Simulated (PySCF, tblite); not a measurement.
**C5H15GaSSi: geometry, infrared bands and NMR shifts**

What infrared bands and NMR shifts should C5H15GaSSi (`C[C](C)(C)[GaH][CH2]S[SiH3]`) show?

Programs: tblite 0.8.0 and PySCF 2.14.0, with density-fitted response routines of our own. Each step states its level of theory. These are calculated values for one molecule in the gas phase, unless marked as measured. Atoms are numbered from 0 throughout.

**1. Starting geometry**

23 atoms, charge 0, multiplicity 1; geometry from: force field or distance geometry start.

Bonds of the start (Å): C0–C1 1.51, C1–C2 1.49, C1–C3 1.50, C1–Ga4 2.02, Ga4–C5 1.98, C5–S6 1.83, S6–Si7 2.16, C0–H8 1.12, C0–H9 1.12, C0–H10 1.11, C2–H11 1.11, C2–H12 1.13, C2–H13 1.11, C3–H14 1.10, C3–H15 1.12, C3–H16 1.11, Ga4–H17 1.68, C5–H18 1.13, C5–H19 1.11, Si7–H20 1.48, Si7–H21 1.48, Si7–H22 1.48.

**2. Optimising the geometry with GFN2-xTB**

What the job is given:

```
{"job": {"kind": "relax", "xc": "GFN2-xTB", "basis": "xTB"}, "charge": 0, "multiplicity": 1}
C     -2.453300    -1.330800     0.629500
C     -1.758500    -0.068800     0.186400
C     -2.584500     1.122500     0.536800
C     -1.392500    -0.168300    -1.267500
Ga    -0.061100     0.555300     1.085400
C      1.647300     0.159600     0.172100
S      2.899200    -0.929300     0.935500
Si     4.763100    -0.409300    -0.024500
H     -3.518000    -1.352400     0.273600
H     -2.503400    -1.445400     1.738000
H     -1.981400    -2.204600     0.130900
H     -2.008300     2.069500     0.449300
H     -2.887700     1.065500     1.623300
H     -3.514000     1.197300    -0.061300
H     -0.979700     0.770300    -1.671200
H     -0.610400    -0.969200    -1.324500
H     -2.233600    -0.541000    -1.885300
H     -0.078400     2.178800     1.510300
H      2.119900     1.180500     0.185500
H      1.628000    -0.128100    -0.899500
H      4.733400     1.063600    -0.175600
H      4.841300    -0.991100    -1.385800
H      5.928000    -0.797900     0.794300
```

Launch:

```bash
> OMP_NUM_THREADS=1 python probes_run.py task.json out
```

One launch serves the whole session: the jobs run in the order shown.

Log:

```text
step      E/eV     max force
  0    -666.04870    2.113
  1    -666.23618    1.105
  2    -666.31294    0.611
  3    -666.35732    0.626
  4    -666.40866    0.507
  5    -666.43610    0.463
  6    -666.46875    0.450
  7    -666.50123    0.419
  8    -666.53283    0.424
  9    -666.55748    0.448
 10    -666.57537    0.352
 11    -666.58982    0.263
 12    -666.60487    0.265
 13    -666.61829    0.294
 14    -666.63076    0.378
 15    -666.64413    0.344
 16    -666.65825    0.292
 17    -666.67070    0.274
 18    -666.67987    0.204
 19    -666.68698    0.215
 20    -666.69574    0.246
 21    -666.70901    0.383
 22    -666.72576    0.383
 23    -666.74059    0.321
 24    -666.75158    0.207
 25    -666.76089    0.265
 26    -666.76953    0.324
 27    -666.77864    0.261
 28    -666.78941    0.247
 29    -666.80139    0.232
 30    -666.81307    0.318
 31    -666.82298    0.255
 32    -666.82983    0.226
 33    -666.83345    0.240
 34    -666.83903    0.169
 35    -666.84468    0.149
 36    -666.84999    0.130
 37    -666.85602    0.204
 38    -666.86105    0.186
 39    -666.86570    0.161
 40    -666.87112    0.155
 41    -666.87492    0.146
 42    -666.87783    0.120
 43    -666.87996    0.132
 44    -666.88214    0.130
 45    -666.88500    0.151
 46    -666.88894    0.161
 47    -666.89324    0.154
 48    -666.89661    0.141
 49    -666.89861    0.114
 50    -666.90023    0.119
 51    -666.90163    0.093
 52    -666.90341    0.092
 53    -666.90488    0.077
 54    -666.90664    0.104
 55    -666.90811    0.095
 56    -666.90960    0.091
 57    -666.91107    0.101
 58    -666.91272    0.118
 59    -666.91455    0.141
 60    -666.91635    0.108
 61    -666.91780    0.070
 62    -666.91876    0.058
 63    -666.91935    0.074
 64    -666.91984    0.070
 65    -666.92030    0.043
 66    -666.92069    0.039
 67    -666.92103    0.040
 68    -666.92138    0.051
 69    -666.92181    0.048
 70    -666.92230    0.055
 71    -666.92275    0.051
 72    -666.92309    0.041
 73    -666.92335    0.033
 74    -666.92360    0.039
 75    -666.92387    0.042
 76    -666.92416    0.034
 77    -666.92446    0.041
 78    -666.92482    0.044
 79    -666.92522    0.047
 80    -666.92566    0.041
 81    -666.92618    0.045
 82    -666.92689    0.051
 83    -666.92786    0.061
 84    -666.92905    0.071
 85    -666.93015    0.069
 86    -666.93098    0.056
 87    -666.93158    0.051
 88    -666.93209    0.047
 89    -666.93250    0.035
 90    -666.93274    0.045
 91    -666.93291    0.029
 92    -666.93308    0.029
 93    -666.93338    0.042
 94    -666.93371    0.044
 95    -666.93398    0.029
 96    -666.93414    0.027
 97    -666.93427    0.028
 98    -666.93446    0.035
 99    -666.93477    0.043
100    -666.93515    0.038
101    -666.93551    0.037
102    -666.93581    0.037
103    -666.93607    0.033
104    -666.93633    0.031
105    -666.93653    0.024
106    -666.93669    0.021
107    -666.93683    0.027
108    -666.93701    0.032
109    -666.93725    0.033
110    -666.93757    0.047
111    -666.93798    0.055
112    -666.93855    0.056
113    -666.93927    0.065
114    -666.94006    0.071
115    -666.94070    0.051
116    -666.94106    0.037
117    -666.94126    0.051
118    -666.94150    0.047
119    -666.94173    0.039
120    -666.94202    0.025
121    -666.94213    0.031
122    -666.94238    0.038
123    -666.94282    0.048
124    -666.94327    0.059
125    -666.94382    0.054
126    -666.94430    0.054
127    -666.94476    0.051
128    -666.94523    0.059
129    -666.94572    0.056
130    -666.94620    0.054
131    -666.94660    0.058
132    -666.94700    0.050
133    -666.94749    0.048
134    -666.94836    0.065
135    -666.94910    0.069
136    -666.95006    0.068
137    -666.95124    0.080
138    -666.95165    0.137
139    -666.95367    0.097
140    -666.95483    0.090
141    -666.95611    0.080
142    -666.95696    0.064
143    -666.95833    0.063
144    -666.95992    0.064
145    -666.96034    0.113
146    -666.96186    0.084
147    -666.96259    0.064
148    -666.96409    0.109
149    -666.96556    0.117
150    -666.96806    0.082
151    -666.97020    0.148
152    -666.97227    0.112
153    -666.97448    0.158
154    -666.96468    0.406
155    -666.97714    0.104
156    -666.97808    0.087
157    -666.97975    0.101
158    -666.98070    0.088
159    -666.98246    0.098
160    -666.98361    0.104
161    -666.98489    0.070
162    -666.98536    0.059
163    -666.98572    0.056
164    -666.98610    0.046
165    -666.98649    0.054
166    -666.98688    0.046
167    -666.98740    0.042
168    -666.98801    0.045
169    -666.98860    0.049
170    -666.98947    0.057
171    -666.99054    0.079
172    -666.99183    0.079
173    -666.99315    0.074
174    -666.99449    0.070
175    -666.99584    0.077
176    -666.99713    0.073
177    -666.99821    0.060
178    -666.99894    0.047
179    -666.99932    0.045
180    -666.99955    0.037
181    -666.99977    0.037
182    -667.00002    0.031
183    -667.00028    0.047
184    -667.00059    0.055
185    -667.00095    0.048
186    -667.00141    0.048
187    -667.00191    0.049
188    -667.00241    0.043
189    -667.00292    0.054
190    -667.00350    0.052
191    -667.00417    0.055
192    -667.00489    0.051
193    -667.00559    0.056
194    -667.00630    0.057
195    -667.00718    0.076
196    -667.00832    0.107
197    -667.00940    0.094
198    -667.01008    0.125
199    -667.01097    0.054
200    -667.01143    0.056
201    -667.01172    0.050
202    -667.01197    0.041
203    -667.01221    0.025
204    -667.01239    0.027
205    -667.01261    0.036
206    -667.01292    0.035
207    -667.01325    0.044
208    -667.01374    0.053
209    -667.01449    0.073
210    -667.01563    0.085
211    -667.01697    0.076
212    -667.01725    0.147
213    -667.01946    0.070
214    -667.02086    0.064
215    -667.02516    0.128
216    -667.02792    0.139
217    -667.03154    0.152
218    -667.03444    0.183
219    -667.03906    0.242
220    -667.04351    0.201
221    -667.05062    0.187
222    -667.05399    0.232
223    -667.05882    0.197
224    -667.06097    0.182
225    -667.06230    0.144
226    -667.06396    0.204
227    -667.06555    0.115
228    -667.06708    0.069
229    -667.06792    0.073
230    -667.06964    0.076
231    -667.07138    0.092
232    -667.07247    0.067
233    -667.07332    0.050
234    -667.07409    0.065
235    -667.07485    0.045
236    -667.07539    0.052
237    -667.07595    0.051
238    -667.07655    0.042
239    -667.07714    0.044
240    -667.07779    0.053
241    -667.07870    0.075
242    -667.07985    0.083
243    -667.08103    0.074
244    -667.08206    0.068
245    -667.08302    0.075
246    -667.08394    0.064
247    -667.08468    0.069
248    -667.08518    0.050
249    -667.08554    0.041
250    -667.08586    0.037
251    -667.08618    0.032
252    -667.08646    0.027
253    -667.08671    0.033
254    -667.08699    0.035
255    -667.08735    0.035
256    -667.08775    0.038
257    -667.08808    0.032
258    -667.08834    0.034
259    -667.08862    0.035
260    -667.08889    0.038
261    -667.08917    0.031
262    -667.08939    0.032
263    -667.08960    0.032
264    -667.08983    0.032
265    -667.09009    0.034
266    -667.09034    0.039
267    -667.09058    0.038
268    -667.09077    0.032
269    -667.09094    0.034
270    -667.09109    0.030
271    -667.09122    0.023
272    -667.09132    0.025
273    -667.09139    0.024
274    -667.09146    0.014
275    -667.09151    0.015
276    -667.09157    0.014
277    -667.09161    0.015
278    -667.09165    0.014
279    -667.09169    0.012
280    -667.09173    0.012
281    -667.09177    0.015
282    -667.09180    0.017
283    -667.09184    0.016
284    -667.09187    0.014
285    -667.09191    0.014
286    -667.09197    0.017
287    -667.09203    0.017
288    -667.09208    0.012
289    -667.09211    0.009
```

Step by step: (not every step is listed)

```
step  energy from step 0 (eV)  largest force (eV/Å)
   0                   0.0000                2.1125
   1                  -0.1875                1.1051
   2                  -0.2642                0.6111
   3                  -0.3086                0.6258
   4                  -0.3600                0.5066
   5                  -0.3874                0.4629
   6                  -0.4200                0.4499
   7                  -0.4525                0.4194
   8                  -0.4841                0.4235
  35                  -0.7960                0.1487
  62                  -0.8701                0.0583
  89                  -0.8838                0.0351
 116                  -0.8924                0.0367
 143                  -0.9096                0.0629
 170                  -0.9408                0.0566
 197                  -0.9607                0.0944
 224                  -1.0123                0.1819
 251                  -1.0375                0.0322
 278                  -1.0429                0.0144
 284                  -1.0432                0.0141
 285                  -1.0432                0.0145
 286                  -1.0433                0.0168
 287                  -1.0433                0.0168
 288                  -1.0434                0.0124
 289                  -1.0434                0.0095
```

Distances of close pairs at the start and the end, largest changes first:

```
   bond  before (Å)  after (Å)  change (Å)
 Ga4–S6       3.315      2.542      -0.773
Ga4–H17       1.678      1.589      -0.090
  C5–S6       1.826      1.880      +0.054
 C1–Ga4       2.020      2.071      +0.052
 Ga4–C5       1.977      2.025      +0.048
  C1–C2       1.491      1.531      +0.040
 C2–H12       1.129      1.093      -0.037
 C5–H18       1.125      1.091      -0.034
```

The next job starts from the end point, and lists it.

**3. Harmonic vibrations with GFN2-xTB**

What the job is given:

```
{"job": {"kind": "ir", "xc": "GFN2-xTB", "basis": "xTB"}, "charge": 0, "multiplicity": 1}
C     -1.692798    -1.219250     0.957490
C     -1.496354     0.040549     0.108296
C     -2.557218     1.074861     0.495386
C     -1.613039    -0.293226    -1.378207
Ga     0.419665     0.714563     0.515326
C      1.813946     1.103343    -0.900754
S      2.132237    -0.736212    -0.677517
Si     3.853923    -0.635776     0.613521
H     -2.709513    -1.604498     0.855745
H     -1.513919    -0.992817     2.013104
H     -0.990739    -1.998331     0.650666
H     -2.456808     1.975520    -0.113053
H     -2.450528     1.354669     1.546096
H     -3.560798     0.669836     0.349266
H     -1.463602     0.604976    -1.982185
H     -0.857348    -1.028778    -1.664288
H     -2.598044    -0.701965    -1.610680
H      0.940897     0.729897     2.015854
H      2.759695     1.631663    -0.772952
H      1.488537     1.209977    -1.938629
H      3.537842     0.099536     1.835936
H      4.850730     0.069015    -0.189414
H      4.158485    -2.040567     0.826950
```

Log:

```text
mode    cm-1     km/mol
  1      22.7      0.04
  2      39.5      0.58
  3      58.3      1.56
  4      82.0      0.46
  5     102.6      1.89
  6     139.2     12.01
  7     158.0      5.42
  8     184.5     18.88
  9     209.1      2.29
 10     227.2      0.17
 11     246.1      3.40
 12     254.8      2.02
 13     275.3      2.41
 14     352.3     56.16
 15     370.0      1.99
 16     378.5     24.70
 17     472.1     91.28
 18     481.0     51.69
 19     496.8     45.79
 20     519.5     22.45
 21     533.6     36.46
 22     571.1     57.05
 23     609.3    254.80
 24     638.0     27.01
 25     717.8    150.75
 26     759.0    348.59
 27     769.1    250.16
 28     839.2      0.77
 29     957.7      0.05
 30     961.9      0.42
 31     965.1      1.37
 32     990.7      7.81
 33    1019.5      3.92
 34    1021.4      4.37
 35    1040.2      4.89
 36    1178.2     64.39
 37    1210.4      5.59
 38    1219.3      1.87
 39    1393.4      4.69
 40    1395.6      3.67
 41    1396.5      2.90
 42    1415.3      0.04
 43    1476.8      5.34
 44    1481.1      2.58
 45    1483.2      0.90
 46    1493.3      6.29
 47    1495.9     18.10
 48    1498.4     25.91
 49    1516.3    488.59
 50    2272.1    217.89
 51    2284.1    128.21
 52    2357.2    197.10
 53    2933.7      9.59
 54    2941.9     34.88
 55    2943.9     28.48
 56    2963.8      7.46
 57    2964.1     23.12
 58    2964.9     12.68
 59    2968.6     20.47
 60    2971.1     47.91
 61    2974.0    145.72
 62    2979.2     72.19
 63    2982.0     42.42
```

Which atoms move in the most intense modes:

```
cm⁻¹  km/mol                         atoms
 609   254.8                      H17 69 %
 718   150.8  H22 59 %, H21 19 %, H20 17 %
 759   348.6  H22 34 %, H21 33 %, H20 25 %
 769   250.2            H21 47 %, H20 46 %
1516   488.6                      H17 88 %
2272   217.9            H20 85 %, H21 11 %
2357   197.1                      H22 96 %
2974   145.7   H13 43 %, H8 21 %, H12 11 %
```

**4. Shielding tensors: PBE0/pcSseg-1**

Same as in step 3 but for these lines:

```diff
@@ -1,2 +1,2 @@
-{"job": {"kind": "ir", "xc": "GFN2-xTB", "basis": "xTB"}, "charge": 0, "multiplicity": 1}
+{"job": {"kind": "nmr", "xc": "PBE0", "basis": "pcSseg-1"}, "charge": 0, "multiplicity": 1}
 C     -1.692798    -1.219250     0.957490
```

Method: GIAO PBE0/pcSseg-1 NMR shielding, non-relativistic, gas phase.

Log:

```text
coarse grid: 83128 points
cycle   1  E = -2810.9597280299  dE = -1.495e-01  |g| = 1.029e+00  |ddm| = 4.270e+00
cycle   2  E = -2810.8833861399  dE =  7.634e-02  |g| = 1.224e+00  |ddm| = 1.406e+00
cycle   3  E = -2811.0738397947  dE = -1.905e-01  |g| = 1.093e-01  |ddm| = 9.165e-01
cycle   4  E = -2811.0758849247  dE = -2.045e-03  |g| = 4.855e-02  |ddm| = 1.454e-01
cycle   5  E = -2811.0764299477  dE = -5.450e-04  |g| = 8.826e-03  |ddm| = 4.893e-02
cycle   6  E = -2811.0764481360  dE = -1.819e-05  |g| = 2.630e-03  |ddm| = 1.282e-02
cycle   7  E = -2811.0764499012  dE = -1.765e-06  |g| = 8.278e-04  |ddm| = 3.317e-03
final grid: 173584 points
cycle   8  E = -2811.0764686409  dE =  8.679e-08  |g| = 1.205e-03  |ddm| = 3.319e-03
cycle   9  E = -2811.0764680587  dE =  5.823e-07  |g| = 1.880e-03  |ddm| = 2.922e-03
cycle  10  E = -2811.0764690351  dE = -9.764e-07  |g| = 1.154e-04  |ddm| = 1.826e-03
cycle  11  E = -2811.0764690382  dE = -3.114e-09  |g| = 1.493e-05  |ddm| = 1.133e-04
cycle  12  E = -2811.0764690383  dE = -6.730e-11  |g| = 4.144e-06  |ddm| = 1.732e-05
converged SCF energy = -2811.0764690383

GIAO shielding tensors (ppm)
atom      isotropic    diamagn.    paramagn.     s11        s22        s33       span
  0 C      153.237     248.780     -95.544    134.284    143.247    182.179     47.895
  1 C      152.808     247.486     -94.678    139.399    152.160    166.864     27.465
  2 C      156.855     247.365     -90.510    139.514    145.218    185.833     46.319
  3 C      156.130     248.892     -92.762    141.058    142.789    184.545     43.487
  4 Ga    1494.969    2639.597   -1144.628   1273.246   1357.428   1854.232    580.986
  5 C      170.311     259.529     -89.218    147.465    164.919    198.551     51.085
  6 S      820.958    1060.373    -239.416    669.812    844.031    949.029    279.217
  7 Si     391.894     880.210    -488.316    342.409    379.032    454.241    111.832
  8 H       30.781      31.546      -0.765     27.132     27.841     37.369     10.236
  9 H       29.848      31.729      -1.881     25.547     28.411     35.587     10.040
 10 H       30.131      31.923      -1.793     24.822     30.198     35.371     10.548
 11 H       30.370      30.818      -0.448     25.447     28.623     37.039     11.592
 12 H       30.113      30.690      -0.577     25.369     28.459     36.511     11.142
 13 H       30.837      30.528       0.309     27.405     27.789     37.317      9.913
 14 H       30.313      32.415      -2.102     25.715     29.210     36.014     10.299
 15 H       30.167      32.362      -2.195     24.187     31.557     34.756     10.568
 16 H       30.821      31.706      -0.886     26.926     27.898     37.639     10.713
 17 H       26.926      31.092      -4.166     19.577     23.326     37.874     18.296
 18 H       30.045      33.771      -3.726     23.713     27.859     38.565     14.853
 19 H       29.356      33.510      -4.153     25.037     25.328     37.704     12.667
 20 H       27.102      29.388      -2.286     21.781     27.395     32.131     10.349
 21 H       27.171      28.907      -1.736     22.622     25.061     33.829     11.207
 22 H       27.063      28.883      -1.819     22.892     24.166     34.132     11.240
```

It took 2 min on 1 thread of Arm Neoverse N1, shared host; peak memory 1.1 GiB.

The references, computed at this level on geometries of the same kind, shield at (ppm): 1H TMS 31.72, 13C TMS 186.9, 29Si TMS 349.2, 33S CS2 504. Their shielding less the atom's gives the shift. The references are single molecules in the gas phase. Atoms listed in one row are averaged.

```
                           atoms                                environment  σ (ppm)  δ (ppm)
                              C1  fully substituted sp3 carbon bonded to Ga    152.8     34.1
                      C0, C2, C3                              methyl carbon    155.4     31.5
                              C5                 sp3 CH2 bonded to Ga and S    170.3     16.6
                             H17                                               26.93     4.79
                   H20, H21, H22          hydrogen on a silicon bonded to S    27.11     4.60
                        H18, H19  hydrogen on an sp3 CH2 bonded to Ga and S    29.70     2.02
H8, H9, H10, H11, H12 and 4 more                hydrogen on a methyl carbon    30.38     1.34
                             Ga4                                                1495        –
                              S6                                                 821     -317
                             Si7                   silicon bonded to S, 3 H    391.9    -42.7
```

Charges from the same density, by scheme (e):

```
     atoms  Mulliken    IAO  Hirshfeld  ESP fit
C0, C2, C3     -0.16  -0.40      -0.13    -0.43
        C1     -0.84  -0.17      -0.07     0.45
       Ga4      0.71   0.47       0.34     0.42
        C5     -0.62  -0.60      -0.19    -0.60
        S6     -0.32  -0.09      -0.03    -0.20
       Si7      0.48   0.56       0.31     0.32
```

Mayer bond orders: C0–C1 1.00, C1–C2 1.01, C1–C3 1.00, C1–Ga4 0.78, Ga4–C5 0.71, C5–S6 0.90, S6–Si7 0.88.

**5. Results**

```
                                                               quantity                       value
                              strongest single infrared mode (GFN2-xTB)       1516 cm⁻¹, 489 km/mol
                                           zero-point energy (GFN2-xTB)              109.5 kcal/mol
13C shifts against TMS (PBE0/pcSseg-1, means over atoms taken as alike)        34.1, 31.5, 16.6 ppm
 1H shifts against TMS (PBE0/pcSseg-1, means over atoms taken as alike)  4.79, 4.60, 2.02, 1.34 ppm
                                 33S shifts against CS2 (PBE0/pcSseg-1)                    -317 ppm
                                29Si shifts against TMS (PBE0/pcSseg-1)                   -42.7 ppm
                                       shieldings of Ga (PBE0/pcSseg-1)              Ga4 1495.0 ppm
```

In words: The optimisation took 289 steps and gained 1.043 eV; among the close pairs (by a distance rule), Ga4–S6 changed most, from 3.315 to 2.542 Å. No mode is imaginary among the 63: a minimum at this level. The strongest single mode, at 1516 cm⁻¹, moves mainly H17. Unscaled tight-binding wavenumbers are off by several per cent, some by more. Its intensities can rank the bands wrongly. At PBE0/pcSseg-1: Shielding is most anisotropic at Ga4 (span 581 ppm, paramagnetic term -1145 ppm). Spin-orbit coupling is left out, which matters for shieldings and couplings at and beside the heavy atoms.
